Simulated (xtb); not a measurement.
**GFN2-xTB (ALPB thf, surface grid extreme) run of BSiN2H5O (SMILES N[Si]1(O)BN1)**

Wanted: a structure relaxation of BSiN2H5O. 

The calculation is run with xtb 6.7.1.

4 further runs of the same task are left out: 4 set aside as unsound or not needed.

**1. The system as given**

BSiN2H5O: 10 atoms, total charge 0, spin state singlet. As SMILES, `N[Si]1(O)BN1`. Geometry: optimised at GFN2-xTB. This is one conformer, not always the lowest. The run starts from this shape.

Bond lengths: N1–Si2 1.727 Å, Si2–O3 1.643 Å, Si2–B4 1.894 Å, Si2–N5 1.804 Å, B4–N5 1.377 Å, N1–H6 1.007 Å, N1–H7 1.005 Å, O3–H8 0.952 Å, B4–H9 1.164 Å, N5–H10 1.010 Å. Some angles: N1–Si2–O3 100.0°, N1–Si2–B4 129.6°, N1–Si2–N5 112.0°, O3–Si2–B4 129.0°, O3–Si2–N5 112.8°, B4–Si2–N5 43.6°, Si2–B4–N5 64.7°, Si2–N5–B4 71.7°, Si2–N1–H6 117.5°, Si2–N1–H7 119.1°.

**2. A geometry optimisation at GFN2-xTB (ALPB thf, surface grid extreme)**

.CHRG

```
0
```

.UHF

```
0
```

input.inp

```
$gbsa
   gbsagrid=extreme
$end
```

input.xyz

```xyz
10
start
N     -0.17805     0.33786     1.72372
Si     0.05884    -0.40967     0.18516
O      1.61148    -0.91945     0.35150
B     -1.00044    -0.30697    -1.38140
N     -0.15276     0.75767    -1.17350
H      0.38135     0.00662     2.49215
H     -1.11368     0.54778     2.02624
H      2.13295    -1.07007    -0.43062
H     -1.79699    -0.58738    -2.18195
H      0.05730     1.64361    -1.61131
```

Command:

```console
$ xtb input.xyz --opt -I input.inp --alpb thf > run.log
```

What it wrote:

```text
* xtb version 6.7.1
[...]
      * Solvation model:               ALPB
        Solvent                        thf
[...]
        Solvent mass                       7.2106E+01 g/mol
[...]
          :  # basis functions                  31          :
[...]
          :  # electrons                        28          :
[...]
          :  Hamiltonian                  GFN2-xTB          :
[...]
          :  net charge                          0          :
          :  unpaired electrons                  0          :
[...]
   *** convergence criteria satisfied after 14 iterations ***
[...]
   *** GEOMETRY OPTIMIZATION CONVERGED AFTER 6 ITERATIONS ***
[...]
   *** convergence criteria satisfied after 3 iterations ***
[...]
         ::                     SUMMARY                     ::
         :::::::::::::::::::::::::::::::::::::::::::::::::::::
         :: total energy             -15.474092729531 Eh    ::
         :: total w/o Gsasa/hb       -15.459976988353 Eh    ::
         :: gradient norm              0.000944460200 Eh/a0 ::
         :: HOMO-LUMO gap              3.843562029899 eV    ::
         ::.................................................::
         :: SCC energy               -15.635644010810 Eh    ::
         :: -> isotropic ES            0.086941630239 Eh    ::
         :: -> anisotropic ES          0.003752499886 Eh    ::
         :: -> anisotropic XC          0.000785538950 Eh    ::
         :: -> dispersion             -0.005301634818 Eh    ::
         :: -> Gsolv                  -0.016060565837 Eh    ::
         ::    -> Gelec               -0.001944824659 Eh    ::
         ::    -> Gsasa               -0.010428137202 Eh    ::
         ::    -> Ghb                 -0.009012419420 Eh    ::
         ::    -> Gshift               0.005324815444 Eh    ::
[...]
        14        2.0000           -0.3236646              -8.8074 (HOMO)
        15                         -0.1824162              -4.9638 (LUMO)
[...]
     #   Z          covCN         q      C6AA      α(0)
     1   7 N        2.541    -0.429    31.219     8.298
     2  14 Si       3.358     0.499   111.384    21.014
     3   8 O        1.575    -0.525    23.486     6.539
     4   5 B        2.729     0.187    18.560     7.217
     5   7 N        2.516    -0.418    30.932     8.260
     6   1 H        0.861     0.181     1.210     1.723
     7   1 H        0.861     0.164     1.309     1.792
     8   1 H        0.809     0.347     0.594     1.211
     9   1 H        0.939    -0.139     7.154     4.182
    10   1 H        0.860     0.133     1.520     1.931
[...]
     #   Z sym  total        # sym  WBO       # sym  WBO       # sym  WBO
 ---------------------------------------------------------------------------
     1   7 N    3.198 --     2 Si   1.124     7 H    0.968     6 H    0.958
     2  14 Si   3.920 --     3 O    1.140     1 N    1.124     4 B    0.819
                             5 N    0.772
     3   8 O    2.134 --     2 Si   1.140     8 H    0.861
     4   5 B    3.491 --     5 N    1.582     9 H    0.960     2 Si   0.819
     5   7 N    3.373 --     4 B    1.582    10 H    0.942     2 Si   0.772
     6   1 H    0.967 --     1 N    0.958
     7   1 H    0.973 --     1 N    0.968
     8   1 H    0.880 --     3 O    0.861
     9   1 H    0.981 --     4 B    0.960
    10   1 H    0.982 --     5 N    0.942
 ---------------------------------------------------------------------------
[...]
molecular dipole:
                 x           y           z       tot (Debye)
 q only:        0.056      -0.466       0.248
   full:        0.078      -0.173       0.021       0.486
molecular quadrupole (traceless):
[...]
          | TOTAL ENERGY              -15.474092729531 Eh   |
          | GRADIENT NORM               0.000944460200 Eh/α |
          | HOMO-LUMO GAP               3.843562029899 eV   |
           -------------------------------------------------
[...]
```

Standard error:

```text
normal termination of xtb
```

It also wrote xtbopt.xyz:

```text
10
 energy: -15.474092729531 gnorm: 0.000944460200 xtb: 6.7.1
N           -0.17732949982480        0.34112778976771        1.71812810277377
Si           0.07259406055600       -0.41032762609165        0.18318332572623
O            1.62476539574162       -0.90846205043600        0.34376143601220
B           -0.99795498094353       -0.30452261680570       -1.37375070008538
N           -0.16040305568486        0.76857055022720       -1.17304972059487
H            0.36581655931537        0.00228921772399        2.49507257417217
H           -1.11826163136897        0.55030734705242        2.00488110103005
H            2.16367141136307       -1.11395284948760       -0.41628046970968
H           -1.80617901512334       -0.58281493545136       -2.17177537446392
H            0.03328075596942        1.65778517350099       -1.61018027486058
```

It took 0.13 s on 1 thread of Intel Xeon at 2.70GHz, shared host.

The path in brief:

```
step  energy from the first frame kept (eV)
   0                                 0.0000
   1                                -0.0016
   2                                -0.0026
   3                                -0.0029
   4                                -0.0033
   5                                -0.0034
```

After the run. Bond lengths: N1–Si2 1.727 Å, Si2–O3 1.638 Å, Si2–B4 1.892 Å, Si2–N5 1.812 Å, B4–N5 1.376 Å, N1–H6 1.007 Å, N1–H7 1.006 Å, O3–H8 0.954 Å, B4–H9 1.169 Å, N5–H10 1.010 Å. Some angles: N1–Si2–O3 100.5°, N1–Si2–B4 128.7°, N1–Si2–N5 111.3°, O3–Si2–B4 129.3°, O3–Si2–N5 113.1°, B4–Si2–N5 43.5°, Si2–B4–N5 65.1°, Si2–N5–B4 71.3°, Si2–N1–H6 117.5°, Si2–N1–H7 118.6°.

**3. Outcome**

At GFN2-xTB (ALPB thf, surface grid extreme):

| quantity | value |
| --- | --- |
| total energy at the end | -15.47409 Eh |
| dipole moment | 0.49 D |
| HOMO energy | -8.81 eV |
| LUMO energy | -4.96 eV |
| HOMO–LUMO gap | 3.84 eV |
| dispersion energy | -13.92 kJ/mol |
| solvent term in the energy | -42.2 kJ/mol |
| mean polarisability (D4 model) | 62.2 bohr³ |

In words: At the final geometry: Bond lengths: N1–Si2 1.727 Å, Si2–O3 1.638 Å, Si2–B4 1.892 Å, Si2–N5 1.812 Å, B4–N5 1.376 Å, N1–H6 1.007 Å, N1–H7 1.006 Å, O3–H8 0.954 Å, B4–H9 1.169 Å, N5–H10 1.010 Å. Some angles: N1–Si2–O3 100.5°, N1–Si2–B4 128.7°, N1–Si2–N5 111.3°, O3–Si2–B4 129.3°, O3–Si2–N5 113.1°, B4–Si2–N5 43.5°, Si2–B4–N5 65.1°, Si2–N5–B4 71.3°, Si2–N1–H6 117.5°, Si2–N1–H7 118.6°. The optimisation took 6 steps and changed the energy by -0.003 eV. Mulliken charges run from -0.52 on O3 to +0.50 on Si2.
